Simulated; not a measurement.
# Si5O: from a guess to a relaxed structure, part 2 of 3

The task: take a trial cell of Si5O to zero force and stress.

DFT PBE, scalar-relativistic, plane waves, PAW. The steps go on from the part before.

## Step 4: Coarse relaxation

input.yaml reads:

```yaml
crystal:
  lattice:
    - [4.89279078, 0.0, 0.0]
    - [-2.44639539, 4.23728111, 0.0]
    - [0.0, 0.0, 3.961582]
  atoms:
    - { symbol: Si, position: [0.33333333, 0.66666667, 0.0] }
    - { symbol: Si, position: [0.66666667, 0.33333333, 0.0] }
    - { symbol: Si, position: [0.5, 0.0, 0.5] }
    - { symbol: Si, position: [0.5, 0.5, 0.5] }
    - { symbol: Si, position: [0.0, 0.5, 0.5] }
    - { symbol: O, position: [0.0, 0.0, 0.0] }
basis:
  ecutwfc: 420
kpoints:
  mp_grid: { grid: [6, 6, 4] }
hamiltonian:
  xc: pbe
scf:
  occupations: { method: gaussian, width: 0.1 }
  lower_state_search: "off"
output:
  forces: true
  stress: true
  eigenvalues: true
relax:
  adjacent_minimum: "off"
  f_tol: 0.04
  max_steps: 70
  cell: { stress_tol: 0.4 }
```

Run with:

```console
$ dft run input.yaml --threads 1 --pin off --max-ram 2560MiB --backend cpu --events-out ev --progress --plain --runs-dir out
```

Output:

```text
Warning: RAYON_NUM_THREADS=1 ignored (pool sized by the plan → 1); use --threads N
Engine: dft, x86_64-unknown-linux-gnu
Pseudopotentials: kind: paw
Pseudopotential: Si, paw, valence charge 4, recommended cutoff 420 eV (normal), Si.paw
Pseudopotential: O, paw, valence charge 6, recommended cutoff 420 eV (normal), O.paw
Functional definition: PBE
  parameter kappa = 0.804
  parameter beta = 0.06672455060314922
  exchange = pbe_x(kappa = kappa, mu = beta*pi^2/3)
  correlation = pbe_c(beta = beta)
Crystal: 6 atoms, lattice volume = 82.132 Å³
Basis set: ecut = 420 eV, 1627 PW (Γ), exchange–correlation on 72×72×54 points (8 copies of the dense FFT grid, shifted against one another)
Bands: 19, of which v1, the nominal top of the filled ones, is band 13 counted from 1 (12 counted from 0)
Symmetry: 24 space group operations
Space group: P6/mmm (ITA 191), of the structure as read, at distance tolerance 4.3e-5 Å
k-points: 21 of 144
Non-local potential: Si, projectors of the file, l = 0: 2, l = 1: 2, l = 2: 2
Non-local potential: O, projectors of the file, l = 0: 2, l = 1: 2, l = 2: 1
PAW form: soft (Blöchl's): semilocal exchange-correlation on the pseudo side does not see the compensation charge
PAW one-centre angular grid: Si, 110 points (default); XC on 64 Gauss nodes
PAW one-centre angular grid: O, 110 points (default); XC on 64 Gauss nodes
Initial density: superposition of atomic densities (neutral atoms: chi_scale 0, normalization atom), corrected by the library's trained network
Initial wavefunctions: pseudopotential atomic-orbital guess
Functional: x = pbe(κ = 0.804, μ = 0.2195149727645171), c = pbe(β = 0.06672455060314922)
SCF iter   1: F=—  HF=-3739.695058 eV  |F-HF|=—  |Δ(HF+E_count)|=         —  Δρ=1.20e-2  dr2=2.06e-1  ethr=1.77e-3  ⟨swp⟩=7.2  Hψ=2561  notcnv=0  defer=2
preconditioner: auto → Kerker (q_TF=auto, 2.252 Å⁻¹)  [metal: Δε(μ)=0.084 eV  Ē_g=8.581 eV  σ=0.100 eV  W_gap=0.42  n_scr=20 (ndim 8)  ℏωp=20.9 eV  f_vac=0.000  D(μ)=3.17/eV (n_scr^D=26)]
SCF iter   2: F=—  HF=-3739.681639 eV  |F-HF|=—  |Δ(HF+E_count)|=   1.34e-2  Δρ=4.44e-3  dr2=3.19e-2  ethr=7.93e-4  ⟨swp⟩=1.0  Hψ=567  notcnv=0  defer=2
SCF iter   3: F=—  HF=-3739.677817 eV  |F-HF|=—  |Δ(HF+E_count)|=   3.82e-3  Δρ=9.88e-4  dr2=1.54e-3  ethr=1.23e-4  ⟨swp⟩=1.0  Hψ=379  notcnv=0  defer=2
SCF iter   4: F=—  HF=-3739.677652 eV  |F-HF|=—  |Δ(HF+E_count)|=   1.66e-4  Δρ=4.12e-4  dr2=1.63e-4  ethr=5.93e-6  ⟨swp⟩=2.7  Hψ=655  notcnv=0  defer=2
SCF iter   5: F=—  HF=-3739.677658 eV  |F-HF|=—  |Δ(HF+E_count)|=   5.79e-6  Δρ=6.00e-5  dr2=5.18e-6  ethr=6.28e-7  ⟨swp⟩=2.9  Hψ=649  notcnv=0  defer=2
SCF iter   6: F=—  HF=-3739.677637 eV  |F-HF|=—  |Δ(HF+E_count)|=   2.04e-5  Δρ=2.31e-5  dr2=6.01e-7  ethr=1.99e-8  ⟨swp⟩=2.1  Hψ=636  notcnv=0  defer=2
SCF iter   7: F=—  HF=-3739.677637 eV  |F-HF|=—  |Δ(HF+E_count)|=   3.54e-7  Δρ=1.10e-5  dr2=1.07e-7  ethr=3.85e-10  ⟨swp⟩=9.1  Hψ=2092  notcnv=0
SCF iter   8: F=-3739.677637 eV  HF=-3739.677637 eV  |F-HF|=9.45e-10  |Δ(HF+E_count)|=   6.46e-9  Δρ=1.51e-6  dr2=1.36e-9  ethr=3.85e-10  ⟨swp⟩=4.0  Hψ=1279  notcnv=0
SCF 1 converged in 8 iterations: F = -3739.677637 eV  dr2 = 1.36e-9
relax step   1: F+E_penalty+E_count = -3739.67763747 eV  Δ(F+E_penalty+E_count) = +0.000e0 eV  max|allowed force component| = 7.401e-17 eV/Å  Δτ_max = 0.0000 Å  P = +10.009 GPa  Ω = 82.132 Å³  (8 SCF iters, dr2 threshold 1.00e-7 eV, accepted)
Crystal: 6 atoms, lattice volume = 85.689 Å³
Basis set: ecut = 420 eV, 1675 PW (Γ), exchange–correlation on 72×72×54 points (8 copies of the dense FFT grid, shifted against one another)
Initial density: handed on by an earlier stage of this run
Initial wavefunctions: those handed on with the density
iter 1 solved again at ethr=3.95e-4 eV; its pass at ethr=3.10e-3 eV (dr2=1.03e-1 eV) is discarded
SCF iter   1: F=—  HF=-3739.965805 eV  |F-HF|=—  |Δ(HF+E_count)|=         —  Δρ=8.15e-3  dr2=1.09e-1  ethr=3.95e-4  ⟨swp⟩=1.0  Hψ=2698  notcnv=0
preconditioner: auto → Kerker (q_TF=auto, 2.236 Å⁻¹)  [metal: Δε(μ)=0.006 eV  Ē_g=8.353 eV  σ=0.100 eV  W_gap=0.03  n_scr=20 (ndim 8)  ℏωp=20.5 eV  f_vac=0.000  D(μ)=2.49/eV (n_scr^D=20)]
SCF iter   2: F=—  HF=-3739.955019 eV  |F-HF|=—  |Δ(HF+E_count)|=   1.08e-2  Δρ=3.79e-3  dr2=2.69e-2  ethr=3.95e-4  ⟨swp⟩=1.0  Hψ=399  notcnv=0
preconditioner: auto → Resta (q_TF=auto, 2.236 Å⁻¹)  ε∞=7.0  [insulator: Δε(μ)=0.149 eV  Ē_g=8.343 eV  σ=0.100 eV  W_gap=0.56  n_scr=20 (ndim 8)  ℏωp=20.5 eV  f_vac=0.000  D(μ)=2.47/eV (n_scr^D=20)  ε∞_Penn≈7.0]
SCF iter   3: F=—  HF=-3739.950253 eV  |F-HF|=—  |Δ(HF+E_count)|=   4.77e-3  Δρ=4.95e-4  dr2=2.95e-4  ethr=1.03e-4  ⟨swp⟩=1.0  Hψ=400  notcnv=0
SCF iter   4: F=—  HF=-3739.950275 eV  |F-HF|=—  |Δ(HF+E_count)|=   2.14e-5  Δρ=2.06e-4  dr2=3.90e-5  ethr=1.14e-6  ⟨swp⟩=2.0  Hψ=648  notcnv=0
SCF iter   5: F=—  HF=-3739.950281 eV  |F-HF|=—  |Δ(HF+E_count)|=   6.28e-6  Δρ=3.04e-5  dr2=1.74e-6  ethr=1.50e-7  ⟨swp⟩=2.3  Hψ=583  notcnv=0
SCF iter   6: F=-3739.950282 eV  HF=-3739.950282 eV  |F-HF|=9.23e-8  |Δ(HF+E_count)|=   6.29e-7  Δρ=9.56e-6  dr2=9.08e-8  ethr=2.31e-9  ⟨swp⟩=7.0  Hψ=2098  notcnv=0
SCF 2 converged in 6 iterations: F = -3739.950282 eV  dr2 = 9.08e-8
relax step   2: F+E_penalty+E_count = -3739.95028185 eV  Δ(F+E_penalty+E_count) = -2.726e-1 eV  max|allowed force component| = 3.701e-17 eV/Å  Δτ_max = 0.0000 Å  P = +4.769 GPa  Ω = 85.689 Å³  energy of the carried Pulay correction = -3.790e-3 eV  (6 SCF iters, dr2 threshold 6.00e-7 eV, accepted)
Crystal: 6 atoms, lattice volume = 88.853 Å³
Basis set: ecut = 420 eV, 1737 PW (Γ), exchange–correlation on 72×72×54 points (8 copies of the dense FFT grid, shifted against one another)
iter 1 solved again at ethr=5.02e-4 eV; its pass at ethr=3.10e-3 eV (dr2=1.31e-1 eV) is discarded
SCF iter   1: F=—  HF=-3740.228241 eV  |F-HF|=—  |Δ(HF+E_count)|=         —  Δρ=9.85e-3  dr2=1.44e-1  ethr=5.02e-4  ⟨swp⟩=1.0  Hψ=2754  notcnv=0
eigensolver tolerance schedule calibrated: the retry pair's looser diagonalisation under-reported the residual by θ = 0.09 (0.12/decade); ethr = c·dr2/N_el runs at the constant in force after the calibration composes with the one it found (an armed cap, an earlier calibration), c = 6.9e-2
preconditioner: auto → Kerker (q_TF=auto, 2.223 Å⁻¹)  [metal: Δε(μ)=0.027 eV  Ē_g=8.204 eV  σ=0.100 eV  W_gap=0.15  n_scr=20 (ndim 8)  ℏωp=20.1 eV  f_vac=0.000  D(μ)=3.39/eV (n_scr^D=26)]
SCF iter   2: F=—  HF=-3740.213677 eV  |F-HF|=—  |Δ(HF+E_count)|=   1.46e-2  Δρ=4.49e-3  dr2=3.51e-2  ethr=3.85e-4  ⟨swp⟩=1.0  Hψ=399  notcnv=0
SCF iter   3: F=—  HF=-3740.207443 eV  |F-HF|=—  |Δ(HF+E_count)|=   6.23e-3  Δρ=6.85e-4  dr2=5.93e-4  ethr=9.37e-5  ⟨swp⟩=1.8  Hψ=590  notcnv=0
SCF iter   4: F=—  HF=-3740.207429 eV  |F-HF|=—  |Δ(HF+E_count)|=   1.38e-5  Δρ=1.70e-4  dr2=4.99e-5  ethr=1.58e-6  ⟨swp⟩=2.6  Hψ=668  notcnv=0
SCF iter   5: F=—  HF=-3740.207435 eV  |F-HF|=—  |Δ(HF+E_count)|=   6.01e-6  Δρ=9.21e-5  dr2=6.15e-6  ethr=1.33e-7  ⟨swp⟩=2.7  Hψ=670  notcnv=0
SCF iter   6: F=-3740.207437 eV  HF=-3740.207437 eV  |F-HF|=1.52e-7  |Δ(HF+E_count)|=   2.49e-6  Δρ=2.64e-5  dr2=5.90e-7  ethr=1.60e-9  ⟨swp⟩=5.0  Hψ=2140  notcnv=0
SCF 3 converged in 6 iterations: F = -3740.207437 eV  dr2 = 5.90e-7
relax step   3: F+E_penalty+E_count = -3740.20743728 eV  Δ(F+E_penalty+E_count) = -2.572e-1 eV  max|allowed force component| = 3.701e-17 eV/Å  Δτ_max = 0.0000 Å  P = +0.505 GPa  Ω = 88.853 Å³  energy of the carried Pulay correction = -7.047e-3 eV  (6 SCF iters, dr2 threshold 6.00e-7 eV, accepted)
[... 11 lines left out ...]
relax step   4: F+E_penalty+E_count = -3740.35358983 eV  Δ(F+E_penalty+E_count) = -1.462e-1 eV  max|allowed force component| = 5.638e-17 eV/Å  Δτ_max = 0.0000 Å  P = -1.702 GPa  Ω = 90.559 Å³  energy of the carried Pulay correction = -8.775e-3 eV  (6 SCF iters, dr2 threshold 6.00e-7 eV, accepted)
[... 13 lines left out ...]
relax step   5: F+E_penalty+E_count = -3740.40977512 eV  Δ(F+E_penalty+E_count) = -5.619e-2 eV  max|allowed force component| = 3.161e-17 eV/Å  Δτ_max = 0.0000 Å  P = -1.975 GPa  Ω = 90.608 Å³  energy of the carried Pulay correction = -8.866e-3 eV  (6 SCF iters, dr2 threshold 6.00e-7 eV, accepted)
[... 11 lines left out ...]
relax step   6: F+E_penalty+E_count = -3740.42065625 eV  Δ(F+E_penalty+E_count) = -1.088e-2 eV  max|allowed force component| = 4.857e-17 eV/Å  Δτ_max = 0.0000 Å  P = -1.238 GPa  Ω = 89.871 Å³  energy of the carried Pulay correction = -8.132e-3 eV  (6 SCF iters, dr2 threshold 6.00e-7 eV, accepted)
[... 12 lines left out ...]
relax step   7: F+E_penalty+E_count = -3740.42621154 eV  Δ(F+E_penalty+E_count) = -5.555e-3 eV  max|allowed force component| = 2.390e-17 eV/Å  Δτ_max = 0.0000 Å  P = -0.031 GPa  Ω = 88.761 Å³  energy of the carried Pulay correction = -7.026e-3 eV  (6 SCF iters, dr2 threshold 6.00e-7 eV, accepted)
[... 12 lines left out ...]
relax step   8: F+E_penalty+E_count = -3740.47510176 eV  Δ(F+E_penalty+E_count) = -4.889e-2 eV  max|allowed force component| = 2.776e-17 eV/Å  Δτ_max = 0.0000 Å  P = +0.556 GPa  Ω = 88.761 Å³  stress off target by 1.42e0 GPa  SCF on the basis re-selected at this cell (its energy is not comparable with the rows above)  (6 SCF iters)
[... 13 lines left out ...]
relax step   9: F+E_penalty+E_count = -3740.47841357 eV  Δ(F+E_penalty+E_count) = -3.312e-3 eV  max|allowed force component| = 3.701e-17 eV/Å  Δτ_max = 0.0000 Å  P = +0.070 GPa  Ω = 89.292 Å³  energy of the carried Pulay correction = -5.701e-4 eV  (6 SCF iters, dr2 threshold 6.00e-7 eV, accepted)
iter 1 solved again at ethr=1.02e-5 eV; its pass at ethr=3.10e-3 eV (dr2=2.65e-3 eV) is discarded
SCF iter   1: F=—  HF=-3740.479001 eV  |F-HF|=—  |Δ(HF+E_count)|=         —  Δρ=4.98e-5  dr2=3.73e-7  ethr=1.02e-5  ⟨swp⟩=2.1  Hψ=3221  notcnv=0
eigensolver tolerance schedule: the retry pair's looser diagonalisation over-reported the residual by 7105.18 of it (diagonalisation noise at an unbounded share of the residual, at the tolerance the schedule requests for it); recorded, not acted on — ethr = c·dr2/N_el stays at c = 1.0e-1
preconditioner: auto → Resta (q_TF=auto, 2.221 Å⁻¹)  ε∞=6.9  [insulator: Δε(μ)=0.165 eV  Ē_g=8.227 eV  σ=0.100 eV  W_gap=0.73  n_scr=20 (ndim 8)  ℏωp=20.0 eV  f_vac=0.000  D(μ)=3.00/eV (n_scr^D=20)  ε∞_Penn≈6.9]
SCF iter   2: F=—  HF=-3740.479029 eV  |F-HF|=—  |Δ(HF+E_count)|=   2.78e-5  Δρ=2.35e-5  dr2=3.68e-8  ethr=1.43e-9  ⟨swp⟩=3.0  Hψ=875  notcnv=0
SCF iter   3: F=—  HF=-3740.479031 eV  |F-HF|=—  |Δ(HF+E_count)|=   1.57e-6  Δρ=7.90e-6  dr2=5.11e-9  ethr=1.41e-10  ⟨swp⟩=2.0  Hψ=666  notcnv=0
iter 4 did not close the SCF: its close was put off for the readings that it lacked (scf_convergence_deferred on its scf_iter line)
SCF iter   4: F=-3740.479031 eV  HF=-3740.479031 eV  |F-HF|=1.86e-10  |Δ(HF+E_count)|=   1.92e-7  Δρ=6.95e-7  dr2=3.05e-10  ethr=1.97e-11  ⟨swp⟩=2.0  Hψ=669  notcnv=0
iter 5 did not close the SCF: its close was put off for the readings that it lacked (scf_convergence_deferred on its scf_iter line)
SCF iter   5: F=-3740.479031 eV  HF=-3740.479031 eV  |F-HF|=0.00e0  |Δ(HF+E_count)|=  3.04e-10  Δρ=1.79e-7  dr2=3.46e-11  ethr=1.17e-12  ⟨swp⟩=2.9  Hψ=661  notcnv=0
SCF iter   6: F=-3740.479031 eV  HF=-3740.479031 eV  |F-HF|=4.55e-13  |Δ(HF+E_count)|=  9.55e-12  Δρ=3.50e-8  dr2=1.12e-12  ethr=1.00e-12  ⟨swp⟩=2.0  Hψ=982  notcnv=0
SCF 10 converged in 6 iterations: F = -3740.479031 eV  dr2 = 1.12e-12
relax step  10: F+E_penalty+E_count = -3740.47903076 eV  Δ(F+E_penalty+E_count) = -6.172e-4 eV  max|allowed force component| = 3.585e-17 eV/Å  Δτ_max = 0.0000 Å  P = +0.074 GPa  Ω = 89.292 Å³  stress off target by 2.92e-1 GPa  SCF on the basis re-selected at this cell (its energy is not comparable with the rows above)  (6 SCF iters)
basis re-selected at this cell: Δ(F+E_penalty+E_count) = -6.172e-4 eV, ΔP = +0.004 GPa vs the last step (what re-selecting the basis moved, of the pressure what is left beyond the Pulay correction that the steps carried, after the strain that the cell walked since its last selection, with what the two solves' SCF thresholds leave and, on support functions, any second-order correction that the steps lacked; it is no measure of the basis error at this ecutwfc). This SCF's stress stands 2.92e-1 GPa from its target on what of the cell is left free (relax.cell.stress_tol is 4.00e-1 GPa) and its largest allowed force component is 3.59e-17 eV/Å (relax.f_tol is 4.00e-2 eV/Å): within both
SCF converged after 6 iterations
Free energy (F): -3740.479031 eV
Harris-Foulkes:  -3740.479031 eV  (|F-HF|=4.55e-13)
Internal energy: -3740.464009 eV  (E = F + TS)
E sigma→0 (E₀):  -3740.471520 eV
Entropy (-TS):   -0.015022 eV (-2.504 meV/atom)
Fermi energy:    8.035265 eV
--- Per-component energies (eV) ---
  E_band       = 64.981537
  E_kinetic    = 373.505727
  E_local      = -428.459005  (includes V_loc(G=0)·N_el)
  E_nonlocal   = 176.273788
  E_hartree    = 158.372861
  E_xc         = -350.857619
  E_vxc        = -329.194270  (∫ρ·V_xc dr)
  E_paw        = -2717.868534  (= ΣΔE_a)
  E_vpaw       = -43.892763  (= ΣTr[D̂ρ^β])
  E_aug_tail   = 0.002323  (compensation charges beyond the density's cutoff)
  E_ewald      = -951.433549
  E_smearing   = -0.015022  (= −TS)
  E_closure    = 0.000000  (closes the sum)
  Σ components = -3740.479031   (vs F -3740.479031, Δ=0.00e0)
--- Forces (eV/Å), atoms counted from 1 ---
  atom   1  Si    -0.00000000    -0.00000000    -0.00000000
  atom   2  Si    -0.00000000     0.00000000     0.00000000
  atom   3  Si    -0.00000000     0.00000000     0.00000000
  atom   4  Si     0.00000000     0.00000000     0.00000000
  atom   5  Si     0.00000000    -0.00000000     0.00000000
  atom   6  O     -0.00000000    -0.00000000     0.00000000
  max |Σ_I F_I| component: 2.78e-17 eV/Å
--- Stress (GPa, compression-positive) ---
       -0.034312       0.000000       0.000000
        0.000000      -0.034312      -0.000000
        0.000000      -0.000000       0.291979
  P = ⅓ Tr σ = 0.0745 GPa (0.745 kbar)
--- Band table (eV; the first three rows and the last of 21) ---
  k-point 0: bands = ["-8.1480", "-4.9710", "0.3858", "1.6152", "1.6337", "2.8245", "2.8245", "4.3043", "4.3043", "7.2804", "7.2804", "7.3985", "7.4158", "7.5009", "9.0521", "9.0521", "9.3799", "9.3799", "11.2263"]
  k-point 1: bands = ["-8.0911", "-4.7909", "-0.8950", "0.6667", "3.2158", "3.2158", "4.6149", "4.6149", "4.8849", "4.9980", "6.5013", "6.5013", "6.6870", "6.6870", "7.2024", "10.8264", "11.7066", "12.5880", "12.5880"]
  k-point 2: bands = ["-8.0331", "-4.5246", "-1.9888", "1.0707", "3.7064", "4.1002", "4.1002", "4.8380", "4.8380", "5.3060", "5.3060", "5.7370", "5.7370", "6.7088", "9.2385", "9.5134", "12.3941", "12.3941", "12.6353"]
  k-point 20: bands = ["-7.8861", "-2.5854", "-2.5854", "-0.9252", "-0.9252", "1.4475", "4.3622", "6.5429", "6.5429", "6.7671", "6.7671", "7.2890", "10.4741", "10.6319", "10.6319", "10.9381", "10.9381", "11.5104", "11.5104"]
--- Relaxed structure (8 steps of the walk, 8 accepted, 2 SCFs on fresh bases) ---
  F+E_penalty+E_count = -3740.47903076 eV   max|allowed force component| = 3.585e-17 eV/Å   (the final SCF, on the basis selected at the relaxed cell)
  cell:  # Å, volume = 89.2920 Å³
    - [4.718142279766559, 8.31003512030664e-34, 0.0]
    - [-2.3590711398832793, 4.086031072947265, 0.0]
    - [0.0, 0.0, 4.631693172027227]
  atoms:
    - { symbol: Si, position: [0.33333333333333337, 0.6666666666666667, 0.0] }
    - { symbol: Si, position: [0.6666666666666667, 0.33333333333333337, 0.0] }
    - { symbol: Si, position: [0.5, 2.556676239979355e-35, 0.5000000000000001] }
    - { symbol: Si, position: [0.5, 0.5000000000000001, 0.5000000000000001] }
    - { symbol: Si, position: [5.551115123125783e-17, 0.5000000000000001, 0.5000000000000001] }
    - { symbol: O, position: [3.09016694319386e-35, 6.344344743652476e-35, 0.0] }
```

It took 56 s on 1 thread of Intel Xeon at 2.50GHz (Skylake/Cascade Lake), shared host; peak memory 0.37 GiB.

The steps of the relaxation:

```
step  energy from step 1 (eV/cell)  largest force component (eV/Å)  pressure (GPa)  volume (Å³)
   1                        0.0000                          0.0000           10.01        82.13
   2                       -0.2726                          0.0000            4.77        85.69
   3                       -0.5298                          0.0000            0.51        88.85
   4                       -0.6760                          0.0000           -1.70        90.56
   5                       -0.7321                          0.0000           -1.98        90.61
   6                       -0.7430                          0.0000           -1.24        89.87
   7                       -0.7486                          0.0000           -0.03        88.76
   8                       -0.7975                          0.0000            0.56        88.76
   9                       -0.8008                          0.0000            0.07        89.29
  10                       -0.8014                          0.0000            0.07        89.29
```

Step 1 is the start. Steps 8, 10 each repeat the geometry before them on a plane-wave basis chosen anew, so the energy can jump there without any move.

|  | before | after | change |
| --- | --- | --- | --- |
| a (Å) | 4.893 | 4.718 | -3.6 % |
| b (Å) | 4.893 | 4.718 | -3.6 % |
| c (Å) | 3.962 | 4.632 | +16.9 % |
| volume (Å³/atom) | 13.69 | 14.88 | +8.7 % |
| shortest distance (Å) | 2.433 | 2.359 | -3.0 % |
| space group (0.01 Å) | P6/mmm | P6/mmm | same |

Forces and stress were held to the start's 24 operations: a distortion of lower symmetry was not tested.

## Step 5: Spin check on a coarse mesh

input.yaml reads:

```yaml
crystal:
  lattice:
    - [4.7181422798, 0.0, 0.0]
    - [-2.3590711399, 4.0860310729, 0.0]
    - [0.0, 0.0, 4.631693172]
  atoms:
    - { symbol: Si, position: [0.3333333333, 0.6666666667, 0.0] }
    - { symbol: Si, position: [0.6666666667, 0.3333333333, 0.0] }
    - { symbol: Si, position: [0.5, 0.0, 0.5] }
    - { symbol: Si, position: [0.5, 0.5, 0.5] }
    - { symbol: Si, position: [0.0, 0.5, 0.5] }
    - { symbol: O, position: [0.0, 0.0, 0.0], spin: 1.0 }
basis:
  ecutwfc: 420
kpoints:
  mp_grid: { grid: [6, 6, 4] }
hamiltonian:
  xc: pbe
scf:
  occupations: { method: gaussian, width: 0.1 }
  lower_state_search: "off"
output:
  forces: true
  stress: true
  eigenvalues: true
  populations: true
magnetization:
  spin_polarized: true
```

Run with:

```console
$ dft run input.yaml --threads 1 --pin off --max-ram 2560MiB --backend cpu --events-out ev --progress --plain --runs-dir out
```

Output, shortened:

```text
[...]
SCF converged after 22 iterations
Magnetization: -0.0000 μB (13.0000 up, 13.0000 down)
Absolute magnetization: 0.0000 μB (∫|ρ↑−ρ↓|, with the PAW one-centre terms)
Spin contamination: 0.0000 ħ² per cell (⟨S²⟩ above its minimum at these occupations)
[...]
--- Löwdin populations: 6 sites ---
  site symbol       q [e]    m [muB]
     0     Si      3.6919     0.0000
     1     Si      3.6919     0.0000
     2     Si      3.7918    -0.0000
     3     Si      3.7918    -0.0000
     4     Si      3.7918    -0.0000
     5      O      6.7036    -0.0000
  spilling = 0.020657 (of n_electrons = 26.000000)
```

Wall time 20 s (1 thread of Intel Xeon at 2.50GHz (Skylake/Cascade Lake), shared host); peak memory 0.39 GiB.

Site by site:

```
atom  Löwdin electrons
 Si1              3.69
 Si2              3.69
 Si3              3.79
 Si4              3.79
 Si5              3.79
  O6              6.70
```

The Löwdin counts miss 0.54 of the 26 electrons, which the atomic orbitals do not span, so they are no charges.

The same cell is solved with trial moments on O. The largest site moment that stays is 0.00 μB and the cell's total 0.00 μB. The workflow keeps spin only above 0.25 μB on a site, so the next run goes without spin.

(Part 2 of 3 ends here.)
